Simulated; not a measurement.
# Sm2Sb: a trial structure relaxed, part 3 of 3

Where does this trial cell of Sm2Sb go when cell and atoms are let free?

DFT PBE, scalar-relativistic, plane waves, PAW; 4f electrons in the core of a trivalent norm-conserving potential.

## Step 4: Changing settings: ecutwfc 44.1 Ry, preconditioner ldos, scf.algorithm direct_min

The input, input.yaml:

```yaml
crystal:
  lattice:
    - [0.0, 4.4625836898, 4.4625836898]
    - [4.4625836898, 0.0, 4.4625836898]
    - [4.4625836898, 4.4625836898, 0.0]
  atoms:
    - { symbol: Sm, position: [0.125, 0.125, 0.125] }
    - { symbol: Sm, position: [0.625, 0.125, 0.125] }
    - { symbol: Sm, position: [0.125, 0.125, 0.625] }
    - { symbol: Sm, position: [0.125, 0.625, 0.125] }
    - { symbol: Sb, position: [0.5, 0.5, 0.5] }
    - { symbol: Sb, position: [0.75, 0.75, 0.75] }
basis:
  ecutwfc: "44.1 Ry"
kpoints:
  mp_grid: { grid: [8, 8, 8] }
hamiltonian:
  xc: pbe
  pseudopotentials:
    kind: paw
    paw: { Sm: "pseudopotentials/pbe/nc/lanthanide_3plus/Sm.nc.paw" }
scf:
  occupations: { method: gaussian, width: 0.1 }
  mixing: { preconditioner: ldos }
  algorithm: direct_min
output:
  forces: true
  eigenvalues: true
  stress: true
```

Launch:

```
$ dft run input.yaml --threads 1 --pin off --max-ram 2560MiB --backend cpu --events-out ev --progress --plain --runs-dir out
```

What it wrote, cut to the lines that bear on the results:

```text
Warning: basis.ecutwfc = 600.0110667240353 eV is below the records' recommended 680.284656 eV, and the density's cutoff is lower with it unless basis.ecutrho_ratio is high enough to keep the records' density cutoff: compare with a run at a higher cutoff
Warning: RAYON_NUM_THREADS=1 ignored (pool sized by the plan → 1); use --threads N
Sm: read from a norm-conserving record beside PAW files; such a site has no one-centre terms, and under a hybrid no exact exchange with its core (scaled_semilocal), whatever hamiltonian.pseudopotentials.frozen_core_exchange says
[...]
Pseudopotentials: kind: paw
[...]
--- Forces (eV/Å), atoms counted from 1 ---
  atom   1  Sm     0.00000000    -0.00000000     0.00000000
  atom   2  Sm     0.00000000     0.00000000     0.00000000
  atom   3  Sm     0.00000000    -0.00000000    -0.00000000
  atom   4  Sm     0.00000000    -0.00000000    -0.00000000
  atom   5  Sb    -0.00000000     0.00000000     0.00000000
  atom   6  Sb    -0.00000000     0.00000000    -0.00000000
[...]
--- Stress (GPa, compression-positive) ---
       -0.000417       0.000000       0.000000
        0.000000      -0.000417      -0.000000
        0.000000      -0.000000      -0.000417
  P = ⅓ Tr σ = -0.0004 GPa (-0.004 kbar)
--- Band table (eV; the first three rows and the last of 29) ---
[...]
```

Wall time 2.4 min (1 thread of Arm Neoverse V1, shared host); peak memory 1 GiB.

| run | ending | energy change | pressure (GPa) | gap (eV) | force (eV/Å) | cycles | time |
| --- | --- | --- | --- | --- | --- | --- | --- |
| step 3 | converged | 0 | 0.0 | 0.00 | 0.00 | - | 2.6 min |
| variant | converged | +1.9 meV/atom | 0.0 | 0.00 | 0.00 | 7 | 2.4 min |

Changing the cutoff, mixing and solver moves the energy by +1.9 meV/atom. Mixing only sets the path, so the shift comes from the other change. The lower cutoff gives the higher energy: the smaller basis describes the state less well. The log warns that the cutoff is under what these potentials recommend, so the shift is basis error.

## Step 5: Summary of results

The summary covers parts 1 to 3. Changes of volume or cell count from the first structure of part 1.

| quantity | value |
| --- | --- |
| symmetry at the end (tolerance 0.05 Å) | space group Fd-3m (No. 227) |
| conventional cell | a = 8.925 Å, b = 8.925 Å, c = 8.925 Å, α = 90.00°, β = 90.00°, γ = 90.00° |
| volume | 29.62 Å³/atom |
| energy over the elements | -0.13 eV/atom |
| gap on the mesh | none (metal) |

What this shows: The space group Fd-3m (No. 227) is kept, and the volume per atom grows by 2.9 % from the first guess. A negative formation energy is needed for stability but isn't enough; other structures and compounds were not set against it here. No finished test with a distortion of lower symmetry is shown, so the end may be a saddle point. The runs treat Sb, Sm without spin-orbit coupling. The lanthanide's 4f electrons sit in the core of its potential, so it is trivalent by construction and shows no f bands or moments.

